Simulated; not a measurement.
# In2Au: from a guess to a relaxed structure, part 2 of 4

The task: take a trial cell of In2Au to zero force and stress.

DFT PBE, scalar-relativistic, plane waves, PAW.

## (4) Another rough relaxation

The end of the coarse run is made exact in the group found at a tolerance of 0.06 Å and reduced to its primitive cell.

input.yaml reads:

```yaml
crystal:
  lattice:
    - [5.4396123747, 0.0, 0.0]
    - [0.0, 5.4396123747, 0.0]
    - [0.0, 0.0, 3.2350869981]
  atoms:
    - { symbol: In, position: [0.0, 0.5, 0.0] }
    - { symbol: In, position: [0.5, 0.0, 0.0] }
    - { symbol: Au, position: [0.5, 0.5, 0.0] }
basis:
  ecutwfc: 420
kpoints:
  mp_grid: { grid: [4, 4, 6] }
hamiltonian:
  xc: pbe
scf:
  occupations: { method: gaussian, width: 0.1 }
  lower_state_search: "off"
output:
  forces: true
  stress: true
  eigenvalues: true
relax:
  adjacent_minimum: "off"
  f_tol: 0.04
  max_steps: 70
  cell: { stress_tol: 0.4 }
```

Launch:

```sh
$ dft run input.yaml --threads 1 --pin off --max-ram 2560MiB --backend cpu --events-out ev --progress --plain --runs-dir out
```

Output:

```text
Warning: RAYON_NUM_THREADS=1 ignored (pool sized by the plan → 1); use --threads N
Engine: dft, x86_64-unknown-linux-gnu
Pseudopotentials: kind: paw
Pseudopotential: In, paw, valence charge 13, recommended cutoff 420 eV (normal), In.paw
Pseudopotential: Au, paw, valence charge 19, recommended cutoff 420 eV (normal), Au.paw
Functional definition: PBE
  parameter kappa = 0.804
  parameter beta = 0.06672455060314922
  exchange = pbe_x(kappa = kappa, mu = beta*pi^2/3)
  correlation = pbe_c(beta = beta)
Crystal: 3 atoms, lattice volume = 95.724 Å³
Basis set: ecut = 420 eV, 1855 PW (Γ), exchange–correlation on 80×80×48 points (8 copies of the dense FFT grid, shifted against one another)
Bands: 27, of which v1, the nominal top of the filled ones, is band 23 counted from 1 (22 counted from 0)
Symmetry: 16 space group operations
Space group: P4/mmm (ITA 123), of the structure as read, at distance tolerance 4.6e-5 Å
k-points: 24 of 96
Non-local potential: In, projectors of the file, l = 0: 2, l = 1: 2, l = 2: 2, l = 3: 2
Non-local potential: Au, projectors of the file, l = 0: 3, l = 1: 2, l = 2: 2, l = 3: 1
PAW form: soft (Blöchl's): semilocal exchange-correlation on the pseudo side does not see the compensation charge
PAW one-centre angular grid: In, 590 points (default); XC on 64 Gauss nodes
PAW one-centre angular grid: Au, 590 points (default); XC on 64 Gauss nodes
Initial density: superposition of atomic densities (neutral atoms: chi_scale 0, normalization atom), corrected by the library's trained network
Initial wavefunctions: pseudopotential atomic-orbital guess
Functional: x = pbe(κ = 0.804, μ = 0.2195149727645171), c = pbe(β = 0.06672455060314922)
SCF iter   1: F=—  HF=-24344.650573 eV  |F-HF|=—  |Δ(HF+E_count)|=         —  Δρ=1.92e-3  dr2=9.17e-3  ethr=1.77e-3  ⟨swp⟩=6.2  Hψ=2674  notcnv=0
preconditioner: auto → LDOS  [metal: Δε(μ)=0.047 eV  Ē_g=12.556 eV  σ=0.100 eV  W_gap=0.26  n_scr=22 (ndim 8)  ℏωp=23.1 eV  f_vac=0.098  D(μ)=2.71/eV (n_scr^D=18)  β→1.0]
SCF iter   2: F=—  HF=-24344.650066 eV  |F-HF|=—  |Δ(HF+E_count)|=   5.07e-4  Δρ=6.14e-4  dr2=9.67e-4  ethr=2.04e-5  ⟨swp⟩=2.0  Hψ=1004  notcnv=0
SCF iter   3: F=—  HF=-24344.649974 eV  |F-HF|=—  |Δ(HF+E_count)|=   9.14e-5  Δρ=5.76e-4  dr2=3.45e-4  ethr=2.15e-6  ⟨swp⟩=2.1  Hψ=1090  notcnv=0
SCF iter   4: F=—  HF=-24344.649894 eV  |F-HF|=—  |Δ(HF+E_count)|=   8.04e-5  Δρ=1.05e-4  dr2=1.12e-5  ethr=7.68e-7  ⟨swp⟩=2.0  Hψ=1086  notcnv=0
SCF iter   5: F=—  HF=-24344.649890 eV  |F-HF|=—  |Δ(HF+E_count)|=   4.08e-6  Δρ=2.93e-5  dr2=8.01e-7  ethr=2.48e-8  ⟨swp⟩=2.8  Hψ=1188  notcnv=0
SCF iter   6: F=-24344.649891 eV  HF=-24344.649891 eV  |F-HF|=6.95e-8  |Δ(HF+E_count)|=   1.06e-6  Δρ=7.98e-6  dr2=3.73e-8  ethr=2.22e-10  ⟨swp⟩=7.2  Hψ=2989  notcnv=0
SCF 1 converged in 6 iterations: F = -24344.649891 eV  dr2 = 3.73e-8
relax step   1: F+E_penalty+E_count = -24344.64989109 eV  Δ(F+E_penalty+E_count) = +0.000e0 eV  max|allowed force component| = 5.522e-29 eV/Å  Δτ_max = 0.0000 Å  P = -0.405 GPa  Ω = 95.724 Å³  (6 SCF iters, dr2 threshold 1.00e-7 eV, accepted)
Crystal: 3 atoms, lattice volume = 92.384 Å³
Basis set: ecut = 420 eV, 1783 PW (Γ), exchange–correlation on 80×80×48 points (8 copies of the dense FFT grid, shifted against one another)
Initial density: handed on by an earlier stage of this run
Initial wavefunctions: those handed on with the density
iter 1 solved again at ethr=2.65e-4 eV; its pass at ethr=3.10e-3 eV (dr2=1.19e-1 eV) is discarded
SCF iter   1: F=—  HF=-24344.753599 eV  |F-HF|=—  |Δ(HF+E_count)|=         —  Δρ=7.48e-3  dr2=1.19e-1  ethr=2.65e-4  ⟨swp⟩=1.0  Hψ=3390  notcnv=0
preconditioner: auto → LDOS  [metal: Δε(μ)=0.019 eV  Ē_g=12.631 eV  σ=0.100 eV  W_gap=0.11  n_scr=22 (ndim 8)  ℏωp=23.5 eV  f_vac=0.098  D(μ)=2.07/eV (n_scr^D=8)  β→1.0]
SCF iter   2: F=—  HF=-24344.724273 eV  |F-HF|=—  |Δ(HF+E_count)|=   2.93e-2  Δρ=2.43e-3  dr2=7.28e-3  ethr=2.64e-4  ⟨swp⟩=2.0  Hψ=844  notcnv=0
SCF iter   3: F=—  HF=-24344.725251 eV  |F-HF|=—  |Δ(HF+E_count)|=   9.78e-4  Δρ=1.45e-3  dr2=2.42e-3  ethr=1.62e-5  ⟨swp⟩=2.2  Hψ=1252  notcnv=0
SCF iter   4: F=—  HF=-24344.724790 eV  |F-HF|=—  |Δ(HF+E_count)|=   4.61e-4  Δρ=5.07e-4  dr2=1.96e-4  ethr=5.37e-6  ⟨swp⟩=2.0  Hψ=1163  notcnv=0
SCF iter   5: F=—  HF=-24344.724732 eV  |F-HF|=—  |Δ(HF+E_count)|=   5.81e-5  Δρ=6.19e-5  dr2=2.97e-6  ethr=4.34e-7  ⟨swp⟩=2.0  Hψ=1195  notcnv=0
SCF iter   6: F=-24344.724733 eV  HF=-24344.724733 eV  |F-HF|=1.09e-7  |Δ(HF+E_count)|=   1.01e-6  Δρ=1.85e-5  dr2=2.93e-7  ethr=6.67e-10  ⟨swp⟩=6.9  Hψ=3011  notcnv=0
SCF 2 converged in 6 iterations: F = -24344.724733 eV  dr2 = 2.93e-7
relax step   2: F+E_penalty+E_count = -24344.72473281 eV  Δ(F+E_penalty+E_count) = -7.484e-2 eV  max|allowed force component| = 2.777e-28 eV/Å  Δτ_max = 0.0000 Å  P = +0.199 GPa  Ω = 92.384 Å³  energy of the carried Pulay correction = +7.137e-4 eV  (6 SCF iters, dr2 threshold 3.00e-7 eV, accepted)
Crystal: 3 atoms, lattice volume = 91.934 Å³
Basis set: ecut = 420 eV, 1797 PW (Γ), exchange–correlation on 80×80×48 points (8 copies of the dense FFT grid, shifted against one another)
iter 1 solved again at ethr=1.10e-4 eV; its pass at ethr=3.10e-3 eV (dr2=4.94e-2 eV) is discarded
SCF iter   1: F=—  HF=-24344.791789 eV  |F-HF|=—  |Δ(HF+E_count)|=         —  Δρ=6.37e-3  dr2=4.88e-2  ethr=1.10e-4  ⟨swp⟩=1.0  Hψ=3801  notcnv=0
preconditioner: auto → LDOS  [metal: Δε(μ)=0.006 eV  Ē_g=12.648 eV  σ=0.100 eV  W_gap=0.03  n_scr=14 (ndim 8)  ℏωp=23.6 eV  f_vac=0.107  D(μ)=1.60/eV (n_scr^D=8)  β→1.0]
SCF iter   2: F=—  HF=-24344.778847 eV  |F-HF|=—  |Δ(HF+E_count)|=   1.29e-2  Δρ=2.23e-3  dr2=4.37e-3  ethr=1.08e-4  ⟨swp⟩=2.0  Hψ=884  notcnv=0
SCF iter   3: F=—  HF=-24344.778522 eV  |F-HF|=—  |Δ(HF+E_count)|=   3.26e-4  Δρ=1.53e-3  dr2=2.87e-3  ethr=9.72e-6  ⟨swp⟩=2.0  Hψ=1259  notcnv=0
SCF iter   4: F=—  HF=-24344.777901 eV  |F-HF|=—  |Δ(HF+E_count)|=   6.20e-4  Δρ=5.09e-4  dr2=2.14e-4  ethr=6.37e-6  ⟨swp⟩=2.0  Hψ=1161  notcnv=0
SCF iter   5: F=—  HF=-24344.777854 eV  |F-HF|=—  |Δ(HF+E_count)|=   4.76e-5  Δρ=8.25e-5  dr2=1.08e-5  ethr=4.76e-7  ⟨swp⟩=2.0  Hψ=1218  notcnv=0
SCF iter   6: F=—  HF=-24344.777853 eV  |F-HF|=—  |Δ(HF+E_count)|=   1.29e-6  Δρ=2.83e-5  dr2=5.97e-7  ethr=2.41e-8  ⟨swp⟩=3.0  Hψ=1093  notcnv=0
SCF iter   7: F=-24344.777852 eV  HF=-24344.777853 eV  |F-HF|=1.60e-8  |Δ(HF+E_count)|=   1.83e-8  Δρ=9.45e-6  dr2=6.94e-8  ethr=6.67e-10  ⟨swp⟩=6.2  Hψ=2873  notcnv=0
SCF 3 converged in 7 iterations: F = -24344.777852 eV  dr2 = 6.94e-8
relax step   3: F+E_penalty+E_count = -24344.77785250 eV  Δ(F+E_penalty+E_count) = -5.312e-2 eV  max|allowed force component| = 2.314e-29 eV/Å  Δτ_max = 0.0000 Å  P = +0.345 GPa  Ω = 91.934 Å³  energy of the carried Pulay correction = +6.511e-4 eV  (7 SCF iters, dr2 threshold 3.00e-7 eV, accepted)
Crystal: 3 atoms, lattice volume = 93.493 Å³
Basis set: ecut = 420 eV, 1813 PW (Γ), exchange–correlation on 80×80×48 points (8 copies of the dense FFT grid, shifted against one another)
iter 1 solved again at ethr=2.77e-5 eV; its pass at ethr=3.10e-3 eV (dr2=1.25e-2 eV) is discarded
SCF iter   1: F=—  HF=-24344.778095 eV  |F-HF|=—  |Δ(HF+E_count)|=         —  Δρ=2.55e-3  dr2=1.26e-2  ethr=2.77e-5  ⟨swp⟩=1.4  Hψ=3580  notcnv=0
preconditioner: auto → LDOS  [metal: Δε(μ)=0.022 eV  Ē_g=12.610 eV  σ=0.100 eV  W_gap=0.12  n_scr=22 (ndim 8)  ℏωp=23.4 eV  f_vac=0.110  D(μ)=1.74/eV (n_scr^D=8)  β→1.0]
SCF iter   2: F=—  HF=-24344.775651 eV  |F-HF|=—  |Δ(HF+E_count)|=   2.44e-3  Δρ=1.45e-3  dr2=1.58e-3  ethr=2.77e-5  ⟨swp⟩=2.0  Hψ=807  notcnv=0
SCF iter   3: F=—  HF=-24344.775478 eV  |F-HF|=—  |Δ(HF+E_count)|=   1.73e-4  Δρ=1.04e-3  dr2=1.35e-3  ethr=3.51e-6  ⟨swp⟩=2.0  Hψ=1192  notcnv=0
SCF iter   4: F=—  HF=-24344.775176 eV  |F-HF|=—  |Δ(HF+E_count)|=   3.02e-4  Δρ=1.30e-4  dr2=1.92e-5  ethr=3.00e-6  ⟨swp⟩=2.0  Hψ=813  notcnv=0
SCF iter   5: F=—  HF=-24344.775176 eV  |F-HF|=—  |Δ(HF+E_count)|=   1.14e-7  Δρ=2.47e-5  dr2=4.29e-7  ethr=4.27e-8  ⟨swp⟩=2.0  Hψ=866  notcnv=0
SCF iter   6: F=-24344.775177 eV  HF=-24344.775176 eV  |F-HF|=1.40e-8  |Δ(HF+E_count)|=   1.99e-7  Δρ=6.36e-6  dr2=2.26e-8  ethr=6.67e-10  ⟨swp⟩=6.4  Hψ=2938  notcnv=0
SCF 4 converged in 6 iterations: F = -24344.775177 eV  dr2 = 2.26e-8
relax step   4: F+E_penalty+E_count = -24344.77517651 eV  Δ(F+E_penalty+E_count) = +2.676e-3 eV  max|allowed force component| = 8.572e-29 eV/Å  Δτ_max = 0.0000 Å  P = -0.539 GPa  Ω = 93.493 Å³  energy of the carried Pulay correction = +3.014e-4 eV  (6 SCF iters, dr2 threshold 3.00e-7 eV, rejected (line search))
Crystal: 3 atoms, lattice volume = 92.101 Å³
iter 1 solved again at ethr=1.59e-5 eV; its pass at ethr=3.10e-3 eV (dr2=7.15e-3 eV) is discarded
SCF iter   1: F=—  HF=-24344.783337 eV  |F-HF|=—  |Δ(HF+E_count)|=         —  Δρ=1.88e-3  dr2=7.12e-3  ethr=1.59e-5  ⟨swp⟩=1.1  Hψ=3409  notcnv=0
preconditioner: auto → LDOS  [metal: Δε(μ)=0.015 eV  Ē_g=12.645 eV  σ=0.100 eV  W_gap=0.08  n_scr=22 (ndim 8)  ℏωp=23.5 eV  f_vac=0.107  D(μ)=1.52/eV (n_scr^D=8)  β→1.0]
SCF iter   2: F=—  HF=-24344.781972 eV  |F-HF|=—  |Δ(HF+E_count)|=   1.36e-3  Δρ=1.42e-3  dr2=1.46e-3  ethr=1.58e-5  ⟨swp⟩=2.0  Hψ=829  notcnv=0
SCF iter   3: F=—  HF=-24344.781684 eV  |F-HF|=—  |Δ(HF+E_count)|=   2.88e-4  Δρ=7.23e-4  dr2=7.43e-4  ethr=3.26e-6  ⟨swp⟩=2.0  Hψ=1189  notcnv=0
SCF iter   4: F=—  HF=-24344.781541 eV  |F-HF|=—  |Δ(HF+E_count)|=   1.43e-4  Δρ=2.98e-4  dr2=1.54e-4  ethr=1.65e-6  ⟨swp⟩=2.0  Hψ=714  notcnv=0
SCF iter   5: F=—  HF=-24344.781505 eV  |F-HF|=—  |Δ(HF+E_count)|=   3.61e-5  Δρ=5.89e-5  dr2=6.34e-6  ethr=3.43e-7  ⟨swp⟩=2.0  Hψ=809  notcnv=0
SCF iter   6: F=—  HF=-24344.781537 eV  |F-HF|=—  |Δ(HF+E_count)|=   3.17e-5  Δρ=1.20e-5  dr2=1.65e-7  ethr=1.41e-8  ⟨swp⟩=2.0  Hψ=828  notcnv=0
SCF iter   7: F=—  HF=-24344.781529 eV  |F-HF|=—  |Δ(HF+E_count)|=   8.13e-6  Δρ=2.78e-6  dr2=4.89e-9  ethr=3.67e-10  ⟨swp⟩=2.0  Hψ=1086  notcnv=0
SCF iter   8: F=-24344.781529 eV  HF=-24344.781529 eV  |F-HF|=3.64e-11  |Δ(HF+E_count)|=   4.62e-9  Δρ=3.38e-7  dr2=7.49e-11  ethr=4.27e-12  ⟨swp⟩=5.0  Hψ=2498  notcnv=0
SCF 5 converged in 8 iterations: F = -24344.781529 eV  dr2 = 7.49e-11
relax step   5: F+E_penalty+E_count = -24344.78152860 eV  Δ(F+E_penalty+E_count) = -3.676e-3 eV  max|allowed force component| = 1.331e-28 eV/Å  Δτ_max = 0.0000 Å  P = +0.154 GPa  Ω = 92.101 Å³  energy of the carried Pulay correction = +6.330e-4 eV  (8 SCF iters, accepted)
Basis set: ecut = 420 eV, 1797 PW (Γ), exchange–correlation on 80×80×40 points (8 copies of the dense FFT grid, shifted against one another)
Initial wavefunctions: pseudopotential atomic-orbital guess (no wavefunctions were taken with the density)
iter 1 solved again at ethr=4.07e-8 eV; its pass at ethr=3.10e-3 eV (dr2=1.83e-5 eV) is discarded
SCF iter   1: F=—  HF=-24344.780786 eV  |F-HF|=—  |Δ(HF+E_count)|=         —  Δρ=1.66e-4  dr2=2.25e-6  ethr=4.07e-8  ⟨swp⟩=3.5  Hψ=4534  notcnv=0
preconditioner: auto → LDOS  [metal: Δε(μ)=0.067 eV  Ē_g=12.654 eV  σ=0.100 eV  W_gap=0.33  n_scr=22 (ndim 8)  ℏωp=23.5 eV  f_vac=0.107  D(μ)=1.51/eV (n_scr^D=8)  β→1.0]
SCF iter   2: F=—  HF=-24344.781084 eV  |F-HF|=—  |Δ(HF+E_count)|=   2.98e-4  Δρ=1.69e-5  dr2=1.55e-7  ethr=5.01e-9  ⟨swp⟩=2.3  Hψ=1133  notcnv=0
SCF iter   3: F=—  HF=-24344.781084 eV  |F-HF|=—  |Δ(HF+E_count)|=   4.97e-8  Δρ=6.82e-6  dr2=3.04e-8  ethr=3.45e-10  ⟨swp⟩=2.0  Hψ=1175  notcnv=0
SCF iter   4: F=-24344.781084 eV  HF=-24344.781084 eV  |F-HF|=5.86e-10  |Δ(HF+E_count)|=  3.09e-10  Δρ=1.11e-6  dr2=1.33e-9  ethr=4.27e-12  ⟨swp⟩=3.4  Hψ=2773  notcnv=0
SCF 6 converged in 4 iterations: F = -24344.781084 eV  dr2 = 1.33e-9
relax step   6: F+E_penalty+E_count = -24344.78108401 eV  Δ(F+E_penalty+E_count) = +4.446e-4 eV  max|allowed force component| = 1.336e-28 eV/Å  Δτ_max = 0.0000 Å  P = +0.141 GPa  Ω = 92.101 Å³  stress off target by 2.11e-1 GPa  SCF on the basis re-selected at this cell (its energy is not comparable with the rows above)  (4 SCF iters)
basis re-selected at this cell: Δ(F+E_penalty+E_count) = +4.446e-4 eV, ΔP = -0.013 GPa vs the last step (what re-selecting the basis moved, of the pressure what is left beyond the Pulay correction that the steps carried, after the strain that the cell walked since its last selection, with what the two solves' SCF thresholds leave and, on support functions, any second-order correction that the steps lacked; it is no measure of the basis error at this ecutwfc). The dense FFT grid was sized anew with the basis: this SCF ran on 40×40×20 points, the steps before it on 40×40×24, so part of this shift can come from that change (see relax.cell in the input reference). This SCF's stress stands 2.11e-1 GPa from its target on what of the cell is left free (relax.cell.stress_tol is 4.00e-1 GPa) and its largest allowed force component is 1.34e-28 eV/Å (relax.f_tol is 4.00e-2 eV/Å): within both
SCF converged after 4 iterations
Free energy (F): -24344.781084 eV
Harris-Foulkes:  -24344.781084 eV  (|F-HF|=5.86e-10)
Internal energy: -24344.773517 eV  (E = F + TS)
E sigma→0 (E₀):  -24344.777301 eV
Entropy (-TS):   -0.007567 eV (-2.522 meV/atom)
Fermi energy:    8.618786 eV
--- Per-component energies (eV) ---
  E_band       = -521.547180
  E_kinetic    = 1086.483417
  E_local      = -6019.915955  (includes V_loc(G=0)·N_el)
  E_nonlocal   = 805.112618
  E_hartree    = 2520.182319
  E_xc         = -658.860825
  E_vxc        = -473.564758  (∫ρ·V_xc dr)
  E_paw        = -18011.009562  (= ΣΔE_a)
  E_vpaw       = -960.029703  (= ΣTr[D̂ρ^β])
  E_aug_tail   = 0.001463  (compensation charges beyond the density's cutoff)
  E_ewald      = -4066.766991
  E_smearing   = -0.007567  (= −TS)
  E_closure    = -0.000000  (closes the sum)
  Σ components = -24344.781084   (vs F -24344.781084, Δ=0.00e0)
--- Forces (eV/Å), atoms counted from 1 ---
  atom   1  In    -0.00000000     0.00000000     0.00000000
  atom   2  In    -0.00000000    -0.00000000    -0.00000000
  atom   3  Au    -0.00000000    -0.00000000    -0.00000000
  max |Σ_I F_I| component: 4.01e-28 eV/Å
--- Stress (GPa, compression-positive) ---
        0.105458       0.000000       0.000000
        0.000000       0.105458       0.000000
        0.000000       0.000000       0.210982
  P = ⅓ Tr σ = 0.1406 GPa (1.406 kbar)
--- Band table (eV; the first three rows and the last of 24) ---
  k-point 0: bands = ["-96.9003", "-48.3820", "-48.3820", "-48.2089", "-6.2843", "-6.2577", "-5.9684", "-5.9318", "-5.9167", "-5.7918", "-5.6927", "-5.6927", "-5.6131", "-5.6131", "0.3026", "2.2129", "3.2575", "4.4274", "5.4583", "5.4583", "6.4214", "6.7650", "6.7650", "8.3291", "10.8324", "10.8324", "13.4175"]
  k-point 1: bands = ["-96.8996", "-48.3802", "-48.3802", "-48.2311", "-6.1002", "-6.0657", "-5.9540", "-5.9186", "-5.9064", "-5.7836", "-5.7754", "-5.7754", "-5.6981", "-5.6981", "0.7948", "2.5445", "3.8576", "4.4922", "4.9502", "4.9502", "6.5599", "7.5208", "7.5208", "8.6170", "11.4320", "11.4320", "13.6859"]
  k-point 2: bands = ["-96.8982", "-48.3765", "-48.3765", "-48.2753", "-5.9361", "-5.9361", "-5.9269", "-5.8921", "-5.8858", "-5.8617", "-5.8617", "-5.7673", "-5.7305", "-5.6767", "2.1855", "3.3864", "4.3072", "4.3072", "4.6260", "5.2455", "7.1391", "8.9943", "8.9943", "9.4526", "10.3267", "12.5140", "12.9345"]
  k-point 23: bands = ["-96.8974", "-48.3749", "-48.3749", "-48.2973", "-6.0290", "-5.9914", "-5.9590", "-5.9141", "-5.8517", "-5.8517", "-5.8185", "-5.8185", "-5.4860", "-5.4860", "3.7481", "3.7481", "4.0988", "4.3000", "4.4752", "6.4612", "6.4612", "8.3260", "8.3260", "8.8338", "9.8232", "10.5272", "12.8415"]
--- Relaxed structure (5 steps of the walk, 4 accepted, 1 SCFs on fresh bases) ---
  F+E_penalty+E_count = -24344.78108401 eV   max|allowed force component| = 1.336e-28 eV/Å   (the final SCF, on the basis selected at the relaxed cell)
  cell:  # Å, volume = 92.1006 Å³
    - [5.5937291209776765, 1.0305767228503548e-33, 0.0]
    - [1.0305767228503548e-33, 5.5937291209776765, 0.0]
    - [0.0, 0.0, 2.94346840511049]
  atoms:
    - { symbol: In, position: [-1.4798453933723494e-34, 0.49999999999999994, 0.0] }
    - { symbol: In, position: [0.49999999999999994, -2.360376452980196e-35, 0.0] }
    - { symbol: Au, position: [0.49999999999999994, 0.49999999999999994, 0.0] }
```

Wall time 13 s (1 thread of Intel Xeon Platinum 8559C (Emerald Rapids), shared host); peak memory 0.46 GiB.

Relaxation path:

| step | energy from step 1 (eV/cell) | largest force component (eV/Å) | pressure (GPa) | volume (Å³) |
| --- | --- | --- | --- | --- |
| 1 | 0.0000 | 0.0000 | -0.41 | 95.72 |
| 2 | -0.0748 | 0.0000 | 0.20 | 92.38 |
| 3 | -0.1280 | 0.0000 | 0.35 | 91.93 |
| 4 | -0.1253 | 0.0000 | -0.54 | 93.49 |
| 5 | -0.1316 | 0.0000 | 0.15 | 92.10 |
| 6 | -0.1312 | 0.0000 | 0.14 | 92.10 |

Step 1 is the start. Step 6 repeats the geometry before it on a plane-wave basis chosen anew for that cell, so its energy need not be comparable with the rows above. Step 4 was tried and not accepted.

|  | before | after | change |
| --- | --- | --- | --- |
| a (Å) | 5.440 | 5.594 | +2.8 % |
| b (Å) | 5.440 | 5.594 | +2.8 % |
| c (Å) | 3.235 | 2.943 | -9.0 % |
| volume (Å³/atom) | 31.91 | 30.70 | -3.8 % |
| shortest distance (Å) | 2.720 | 2.797 | +2.8 % |
| space group (0.01 Å) | P4/mmm | P4/mmm | same |

Forces and stress were held to the start's 16 operations: a distortion of lower symmetry was not tested.

[end of part 2 of 4]
